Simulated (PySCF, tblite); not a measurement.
**C₆H₁₁GeNO₂: geometry, infrared bands and NMR shifts**

Aim: predict the infrared bands and NMR shifts of C₆H₁₁GeNO₂ (`CC(=O)/C=[CH]/[Ge@@H]([CH3])[C](N)=O`).

Computed with tblite 0.8.0 and PySCF 2.14.0, with density-fitted response routines of our own, on a single molecule in the gas phase. Atoms are numbered from 0 throughout.

**1. The molecule as given**

21 atoms, charge 0, multiplicity 1; geometry from: force field or distance geometry start.

Bonds of the start (Å): C0–C1 1.51, C1–O2 1.25, C1–C3 1.45, C3–C4 1.31, C4–Ge5 1.92, Ge5–C6 1.92, Ge5–C7 1.93, C7–N8 1.42, C7–O9 1.25, C0–H10 1.13, C0–H11 1.11, C0–H12 1.11, C3–H13 1.07, C4–H14 1.09, Ge5–H15 1.53, C6–H16 1.12, C6–H17 1.13, C6–H18 1.11, N8–H19 1.06, N8–H20 1.04.

**2. Optimising the geometry with GFN2-xTB**

The job: settings as JSON, then the geometry in Å.

```
{"job": {"kind": "relax", "xc": "GFN2-xTB", "basis": "xTB"}, "charge": 0, "multiplicity": 1}
C      4.038900     0.075900     0.097600
C      2.698400     0.757000     0.190400
O      2.656300     1.962700     0.531300
C      1.502400    -0.018100    -0.094900
C      0.336700     0.568800     0.011600
Ge    -1.345500    -0.285900    -0.335800
C     -1.471900    -2.070900     0.352200
C     -2.631700     0.775400     0.630300
N     -3.705700     1.338400    -0.100200
O     -2.493100     0.915300     1.863400
H      4.362000     0.226400    -0.970500
H      3.895000    -1.008000     0.314800
H      4.715100     0.556100     0.829900
H      1.581600    -1.054400    -0.365000
H      0.336900     1.626700     0.292200
H     -1.652100    -0.242600    -1.835100
H     -1.390700    -2.074800     1.469500
H     -2.524000    -2.436100     0.140300
H     -0.751600    -2.783100    -0.103400
H     -3.492800     2.234300    -0.619900
H     -4.672900     0.953700    -0.144400
```

The run is started by

```console
$ OMP_NUM_THREADS=1 python probes_run.py task.json out
```

The driver reads the jobs from task.json and runs them one after another.

The log of the run:

```text
step      E/eV     max force
  0    -852.05055    3.285
  1    -852.30948    3.621
  2    -852.48872    0.741
  3    -852.52304    0.633
  4    -852.57766    0.756
  5    -852.63687    0.911
  6    -852.75719    1.342
  7    -852.83712    0.917
  8    -852.95112    1.169
  9    -853.04565    1.233
 10    -853.11830    0.657
 11    -853.18818    0.886
 12    -853.24652    0.610
 13    -853.19306    2.611
 14    -853.30879    0.539
 15    -853.33185    0.448
 16    -853.39518    0.708
 17    -853.41615    0.611
 18    -853.47091    0.679
 19    -853.50166    0.950
 20    -853.51739    0.811
 21    -853.54336    0.478
 22    -853.55562    0.413
 23    -853.57355    0.404
 24    -853.57871    0.305
 25    -853.58579    0.229
 26    -853.59154    0.199
 27    -853.59668    0.186
 28    -853.60065    0.220
 29    -853.60334    0.154
 30    -853.60619    0.127
 31    -853.60841    0.095
 32    -853.60935    0.076
 33    -853.61055    0.054
 34    -853.61150    0.089
 35    -853.61291    0.115
 36    -853.61472    0.104
 37    -853.61693    0.101
 38    -853.61907    0.092
 39    -853.62100    0.120
 40    -853.62276    0.121
 41    -853.62446    0.111
 42    -853.62614    0.085
 43    -853.62786    0.116
 44    -853.62969    0.131
 45    -853.63131    0.098
 46    -853.63244    0.081
 47    -853.63328    0.088
 48    -853.63418    0.091
 49    -853.63533    0.092
 50    -853.63661    0.081
 51    -853.63765    0.087
 52    -853.63841    0.063
 53    -853.63916    0.072
 54    -853.64010    0.074
 55    -853.64106    0.053
 56    -853.64182    0.055
 57    -853.64241    0.067
 58    -853.64294    0.053
 59    -853.64339    0.054
 60    -853.64368    0.039
 61    -853.64388    0.031
 62    -853.64411    0.034
 63    -853.64441    0.037
 64    -853.64476    0.048
 65    -853.64509    0.046
 66    -853.64540    0.044
 67    -853.64574    0.046
 68    -853.64613    0.044
 69    -853.64655    0.042
 70    -853.64693    0.046
 71    -853.64728    0.037
 72    -853.64759    0.036
 73    -853.64791    0.057
 74    -853.64827    0.073
 75    -853.64867    0.067
 76    -853.64905    0.047
 77    -853.64943    0.042
 78    -853.64975    0.045
 79    -853.65012    0.053
 80    -853.65051    0.047
 81    -853.65104    0.056
 82    -853.65153    0.055
 83    -853.65200    0.052
 84    -853.65246    0.042
 85    -853.65295    0.047
 86    -853.65337    0.056
 87    -853.65357    0.093
 88    -853.65404    0.068
 89    -853.65450    0.048
 90    -853.65541    0.041
 91    -853.65584    0.050
 92    -853.65643    0.057
 93    -853.65703    0.061
 94    -853.65770    0.057
 95    -853.65808    0.064
 96    -853.65851    0.047
 97    -853.65879    0.040
 98    -853.65919    0.037
 99    -853.65955    0.056
100    -853.66012    0.074
101    -853.66064    0.065
102    -853.66110    0.041
103    -853.66145    0.043
104    -853.66181    0.044
105    -853.66217    0.051
106    -853.66240    0.045
107    -853.66268    0.034
108    -853.66285    0.044
109    -853.66300    0.041
110    -853.66325    0.043
111    -853.66372    0.052
112    -853.66419    0.052
113    -853.66455    0.035
114    -853.66483    0.036
115    -853.66521    0.059
116    -853.66567    0.070
117    -853.66638    0.063
118    -853.66722    0.087
119    -853.66786    0.070
120    -853.66858    0.085
121    -853.66968    0.082
122    -853.67115    0.097
123    -853.67257    0.087
124    -853.66781    0.367
125    -853.67387    0.088
126    -853.67427    0.076
127    -853.67492    0.056
128    -853.67680    0.068
129    -853.67775    0.058
130    -853.67937    0.058
131    -853.68015    0.090
132    -853.68086    0.089
133    -853.68095    0.240
134    -853.68201    0.080
135    -853.68236    0.046
136    -853.68273    0.035
137    -853.68298    0.040
138    -853.68324    0.042
139    -853.68343    0.068
140    -853.68363    0.037
141    -853.68387    0.036
142    -853.68431    0.060
143    -853.68462    0.066
144    -853.68502    0.066
145    -853.68549    0.048
146    -853.68600    0.048
147    -853.68657    0.067
148    -853.68707    0.077
149    -853.68790    0.078
150    -853.68887    0.078
151    -853.69040    0.087
152    -853.69176    0.078
153    -853.69256    0.074
154    -853.69310    0.055
155    -853.69350    0.072
156    -853.69406    0.056
157    -853.69472    0.072
158    -853.69538    0.056
159    -853.69601    0.060
160    -853.69658    0.074
161    -853.69728    0.087
162    -853.69840    0.115
163    -853.70000    0.128
164    -853.70177    0.095
165    -853.70304    0.100
166    -853.70399    0.083
167    -853.70460    0.063
168    -853.70515    0.053
169    -853.70550    0.048
170    -853.70584    0.051
171    -853.70613    0.041
172    -853.70645    0.041
173    -853.70676    0.034
174    -853.70704    0.063
175    -853.70730    0.058
176    -853.70755    0.066
177    -853.70776    0.045
178    -853.70792    0.040
179    -853.70808    0.030
180    -853.70829    0.030
181    -853.70857    0.029
182    -853.70881    0.041
183    -853.70899    0.031
184    -853.70916    0.031
185    -853.70942    0.039
186    -853.70966    0.035
187    -853.70990    0.028
188    -853.71010    0.032
189    -853.71028    0.028
190    -853.71039    0.058
191    -853.71052    0.032
192    -853.71064    0.037
193    -853.71081    0.043
194    -853.71096    0.039
195    -853.71114    0.030
196    -853.71131    0.025
197    -853.71145    0.031
198    -853.71158    0.032
199    -853.71173    0.053
200    -853.71187    0.030
201    -853.71206    0.082
202    -853.71224    0.069
203    -853.71253    0.032
204    -853.71263    0.026
205    -853.71285    0.024
206    -853.71298    0.033
207    -853.71315    0.041
208    -853.71334    0.049
209    -853.71361    0.054
210    -853.71392    0.047
211    -853.71420    0.035
212    -853.71437    0.037
213    -853.71447    0.035
214    -853.71453    0.024
215    -853.71457    0.022
216    -853.71463    0.025
217    -853.71467    0.014
218    -853.71471    0.014
219    -853.71473    0.012
220    -853.71476    0.009
```

Relaxation path: (not every step is listed)

| step | energy from step 0 (eV) | largest force (eV/Å) |
| --- | --- | --- |
| 0 | 0.0000 | 3.2849 |
| 1 | -0.2589 | 3.6208 |
| 2 | -0.4382 | 0.7406 |
| 3 | -0.4725 | 0.6335 |
| 4 | -0.5271 | 0.7560 |
| 5 | -0.5863 | 0.9107 |
| 6 | -0.7066 | 1.3420 |
| 7 | -0.7866 | 0.9172 |
| 8 | -0.9006 | 1.1692 |
| 28 | -1.5501 | 0.2196 |
| 48 | -1.5836 | 0.0914 |
| 68 | -1.5956 | 0.0437 |
| 88 | -1.6035 | 0.0678 |
| 108 | -1.6123 | 0.0437 |
| 128 | -1.6262 | 0.0682 |
| 148 | -1.6365 | 0.0770 |
| 168 | -1.6546 | 0.0526 |
| 188 | -1.6595 | 0.0324 |
| 208 | -1.6628 | 0.0489 |
| 215 | -1.6640 | 0.0219 |
| 216 | -1.6641 | 0.0247 |
| 217 | -1.6641 | 0.0141 |
| 218 | -1.6642 | 0.0137 |
| 219 | -1.6642 | 0.0119 |
| 220 | -1.6642 | 0.0088 |

Distances of close pairs at the start and the end, largest changes first:

```csv
bond,before (Å),after (Å),change (Å)
Ge5–C7,1.927,2.021,+0.094
C7–N8,1.416,1.343,-0.073
Ge5–C6,1.917,1.971,+0.053
N8–H19,1.057,1.005,-0.052
C6–H17,1.134,1.086,-0.047
C1–O2,1.254,1.211,-0.043
C7–O9,1.249,1.209,-0.040
C4–Ge5,1.919,1.957,+0.039
```

The next job starts from the end point, and lists it.

**3. Infrared spectrum with GFN2-xTB**

The job: settings as JSON, then the geometry in Å.

```
{"job": {"kind": "ir", "xc": "GFN2-xTB", "basis": "xTB"}, "charge": 0, "multiplicity": 1}
C      3.774887     0.168007     0.585041
C      2.607632     0.850035    -0.084482
O      2.690832     1.942952    -0.598311
C      1.350369     0.072096    -0.059937
C      0.221347     0.546825    -0.586845
Ge    -1.507610    -0.369909    -0.543330
C     -1.310146    -2.277270    -0.088988
C     -2.680767     0.540558     0.828078
N     -3.261969     1.687717     0.440886
O     -2.820615     0.063952     1.930367
H      3.997864    -0.761391     0.063830
H      3.515338    -0.073932     1.613793
H      4.649619     0.812474     0.567682
H      1.388110    -0.901616     0.409578
H      0.273588     1.532559    -1.036091
H     -2.123202    -0.157270    -1.924395
H     -1.043112    -2.365829     0.961557
H     -2.246497    -2.806650    -0.242139
H     -0.540200    -2.753171    -0.691069
H     -3.106072     2.060794    -0.479563
H     -3.838317     2.206012     1.088569
```

The log of the run:

```text
mode    cm-1     km/mol
  1      15.9      9.68
  2      25.4      8.37
  3      43.1      5.04
  4      80.8      1.92
  5      89.9      0.69
  6     103.0      0.87
  7     107.7      0.35
  8     133.4      0.27
  9     156.7      2.14
 10     176.8      5.40
 11     227.2      8.00
 12     269.7     17.53
 13     277.2    151.80
 14     326.9     18.30
 15     380.5      1.24
 16     448.8     42.97
 17     525.3     32.45
 18     544.6      3.03
 19     566.2     99.04
 20     582.7      4.66
 21     602.4     51.84
 22     619.8     57.81
 23     651.1     53.83
 24     695.4     66.43
 25     733.5     26.97
 26     781.6     94.26
 27     806.5    124.34
 28     900.1      4.66
 29     982.5     35.63
 30     989.9     22.73
 31    1005.9     22.87
 32    1033.5     32.40
 33    1149.9     56.03
 34    1186.7    213.15
 35    1238.6    191.14
 36    1291.5     49.68
 37    1313.2      3.24
 38    1364.8     34.40
 39    1443.4     77.13
 40    1444.7     18.99
 41    1450.7      1.21
 42    1453.6     11.40
 43    1459.5      9.71
 44    1606.6    157.47
 45    1732.9    460.98
 46    1737.1    239.20
 47    1819.7    538.19
 48    3009.7      8.70
 49    3014.1     20.23
 50    3014.8     14.85
 51    3020.1     11.08
 52    3023.6     12.66
 53    3027.5      4.56
 54    3054.0     20.76
 55    3058.4     23.32
 56    3406.7      3.11
 57    3503.9     11.01
```

The strongest bands and the atoms that carry them (share of the mass-weighted mode):

```csv
cm⁻¹,km/mol,atoms
277,151.8,"H19 62 %, N8 19 %"
806,124.3,"H16 37 %, H17 19 %, C6 16 %, H15 16 %"
1187,213.2,"C1 39 %, H14 33 %"
1239,191.1,"C7 51 %, N8 22 %, H20 18 %"
1607,157.5,"C3 50 %, C4 42 %"
1733,461.0,"C1 52 %, O2 30 %"
1737,239.2,"C7 53 %, O9 30 %"
1820,538.2,H15 98 %
```

**4. NMR shieldings: PBE0/pcSseg-1**

Same as in step 3 but for these lines:

```diff
@@ -1,2 +1,2 @@
-{"job": {"kind": "ir", "xc": "GFN2-xTB", "basis": "xTB"}, "charge": 0, "multiplicity": 1}
+{"job": {"kind": "nmr", "xc": "PBE0", "basis": "pcSseg-1"}, "charge": 0, "multiplicity": 1}
 C      3.774887     0.168007     0.585041
```

Level: GIAO PBE0/pcSseg-1 NMR shielding, non-relativistic, gas phase.

The log of the run:

```text
coarse grid: 81168 points
cycle   1  E = -2516.1160151716  dE =  7.518e-01  |g| = 1.425e+00  |ddm| = 4.260e+00
cycle   2  E = -2514.9407057447  dE =  1.175e+00  |g| = 2.755e+00  |ddm| = 3.976e+00
cycle   3  E = -2516.3795381247  dE = -1.439e+00  |g| = 5.126e-01  |ddm| = 3.308e+00
cycle   4  E = -2516.4254347572  dE = -4.590e-02  |g| = 1.529e-01  |ddm| = 4.269e-01
cycle   5  E = -2516.4282158062  dE = -2.781e-03  |g| = 7.673e-02  |ddm| = 1.431e-01
cycle   6  E = -2516.4293137683  dE = -1.098e-03  |g| = 2.100e-02  |ddm| = 7.775e-02
cycle   7  E = -2516.4293959564  dE = -8.219e-05  |g| = 6.127e-03  |ddm| = 2.159e-02
cycle   8  E = -2516.4294032116  dE = -7.255e-06  |g| = 1.535e-03  |ddm| = 5.756e-03
final grid: 172792 points
cycle   9  E = -2516.4294050082  dE =  5.156e-07  |g| = 2.485e-03  |ddm| = 4.603e-03
cycle  10  E = -2516.4294022490  dE =  2.759e-06  |g| = 4.655e-03  |ddm| = 4.691e-03
cycle  11  E = -2516.4294060661  dE = -3.817e-06  |g| = 5.388e-04  |ddm| = 3.323e-03
cycle  12  E = -2516.4294061234  dE = -5.736e-08  |g| = 4.518e-05  |ddm| = 3.922e-04
cycle  13  E = -2516.4294061238  dE = -3.993e-10  |g| = 1.766e-05  |ddm| = 5.028e-05
converged SCF energy = -2516.4294061238

GIAO shielding tensors (ppm)
atom      isotropic    diamagn.    paramagn.     s11        s22        s33       span
  0 C      153.258     252.600     -99.342    134.117    136.634    189.023     54.906
  1 C       -9.892     247.464    -257.357   -101.143    -31.275    102.742    203.885
  2 O     -301.278     402.005    -703.283   -882.892   -395.656    374.714   1257.607
  3 C       40.321     261.917    -221.596    -76.703     58.975    138.690    215.393
  4 C       33.003     263.572    -230.568    -78.200     -2.743    179.953    258.153
  5 Ge    1461.053    2757.146   -1296.093   1384.184   1400.168   1598.808    214.624
  6 C      194.827     252.066     -57.239    188.563    196.501    199.416     10.853
  7 C        9.534     253.144    -243.610    -75.131     12.765     90.968    166.099
  8 N      137.415     323.504    -186.089     27.929    145.414    238.903    210.975
  9 O     -141.182     401.621    -542.803   -503.472   -208.155    288.082    791.554
 10 H       29.411      29.179       0.232     26.275     29.221     32.736      6.461
 11 H       29.382      30.276      -0.895     26.174     29.529     32.442      6.268
 12 H       29.627      26.508       3.120     26.129     28.014     34.739      8.611
 13 H       24.990      38.616     -13.625     19.684     22.529     32.758     13.074
 14 H       23.767      35.684     -11.917     21.124     21.978     28.198      7.075
 15 H       26.783      30.602      -3.819     20.685     21.876     37.787     17.102
 16 H       30.669      32.321      -1.652     26.072     27.620     38.314     12.242
 17 H       31.155      28.287       2.869     25.720     27.920     39.826     14.105
 18 H       31.400      31.819      -0.419     26.231     28.412     39.557     13.326
 19 H       26.604      33.527      -6.922     21.772     25.868     32.173     10.401
 20 H       26.479      28.627      -2.148     20.629     23.328     35.480     14.851
```

It took 74 s on 1 thread of Arm Neoverse V2, shared host; peak memory 1.2 GiB.

Shifts follow as δ = σ(reference) − σ, with reference shieldings (ppm) from runs at the same level and on the same kind of geometry: 1H TMS 31.72, 13C TMS 186.9, 15N NH3 267.7, 17O H2O 336.1, 73Ge GeMe4 1331. The references are single molecules in the gas phase, so shifts against H2O, NH3, PH3, H3PO4 or CFCl3 are not on the usual liquid scales and can be off by tens of ppm. Atoms listed in one row are averaged.

| atoms | environment | σ (ppm) | δ (ppm) |
| --- | --- | --- | --- |
| C1 | ketone carbonyl carbon | -9.9 | 196.8 |
| C7 | carbonyl carbon | 9.5 | 177.4 |
| C4 | β carbon of a C=C–C=O unit | 33.0 | 153.9 |
| C3 | α carbon of a C=C–C=O unit | 40.3 | 146.6 |
| C0 | methyl carbon α to a carbonyl | 153.3 | 33.7 |
| C6 | methyl carbon bonded to Ge | 194.8 | -7.9 |
| H14 | hydrogen on a β carbon of a C=C–C=O unit | 23.77 | 7.95 |
| H13 | hydrogen on an α carbon of a C=C–C=O unit | 24.99 | 6.73 |
| H19, H20 | hydrogen on an amide-type nitrogen | 26.54 | 5.18 |
| H15 | hydrogen on a germanium bonded to 3 C | 26.78 | 4.93 |
| H10, H11, H12 | hydrogen on a methyl carbon α to a carbonyl | 29.47 | 2.24 |
| H16, H17, H18 | hydrogen on a methyl carbon bonded to Ge | 31.07 | 0.64 |
| O2 | ketone oxygen | -301.3 | 637.4 |
| O9 | amide-type carbonyl oxygen | -141.2 | 477.3 |
| Ge5 | germanium bonded to 3 C, H | 1461 | -130 |
| N8 | amide-type nitrogen | 137.4 | 130.3 |

Charges from the same density, by scheme (e):

```csv
atoms,Mulliken,IAO,Hirshfeld,ESP fit
C0,-0.26,-0.48,-0.12,-0.64
C1,0.21,0.38,0.16,0.78
O2,-0.36,-0.42,-0.24,-0.53
C3,-0.20,-0.20,-0.06,-0.38
C4,-0.36,-0.33,-0.11,-0.23
Ge5,0.65,0.71,0.36,0.48
C6,-0.54,-0.67,-0.20,-0.67
C7,0.18,0.24,0.09,0.53
N8,-0.38,-0.49,-0.17,-0.90
O9,-0.41,-0.48,-0.29,-0.50
```

Mayer bond orders: C0–C1 1.02, C1–O2 2.02, C1–C3 0.96, C3–C4 1.79, C4–Ge5 0.87, Ge5–C6 1.05, Ge5–C7 0.76, C7–N8 1.18, C7–O9 1.85.

**5. Results**

| quantity | value |
| --- | --- |
| strongest single infrared mode (GFN2-xTB) | 1820 cm⁻¹, 538 km/mol |
| zero-point energy (GFN2-xTB) | 96.8 kcal/mol |
| 13C shifts against TMS (PBE0/pcSseg-1) | 196.8, 177.4, 153.9, 146.6, 33.7, -7.9 ppm |
| 1H shifts against TMS (PBE0/pcSseg-1, means over atoms taken as alike) | 7.95, 6.73, 5.18, 4.93, 2.24, 0.64 ppm |
| 17O shifts against H2O (PBE0/pcSseg-1) | 637.4, 477.3 ppm |
| 73Ge shifts against GeMe4 (PBE0/pcSseg-1) | -130 ppm |
| 15N shifts against NH3 (PBE0/pcSseg-1) | 130.3 ppm |

**Reading.** Relaxing lowered the energy by 1.664 eV in 220 steps; the close pair that moved most is Ge5–C7, from 1.927 to 2.021 Å. No mode is imaginary among the 57: a minimum at this level. The strongest single mode, at 1820 cm⁻¹, moves mainly H15. Unscaled tight-binding wavenumbers are off by several per cent, some by more. Its intensities can rank the bands wrongly. The most deshielded carbon is C1 (ketone carbonyl carbon), at 196.8 ppm: low-lying n→π* states of the double bond to the heteroatom give a large paramagnetic term (-257 ppm). The most deshielded hydrogen is H14 (hydrogen on a β carbon of a C=C–C=O unit), at 7.95 ppm: olefinic region. At PBE0/pcSseg-1: Shielding is most anisotropic at O2 (span 1258 ppm, paramagnetic term -703 ppm). Spin-orbit coupling is left out, which matters for shieldings and couplings at and beside the heavy atoms.
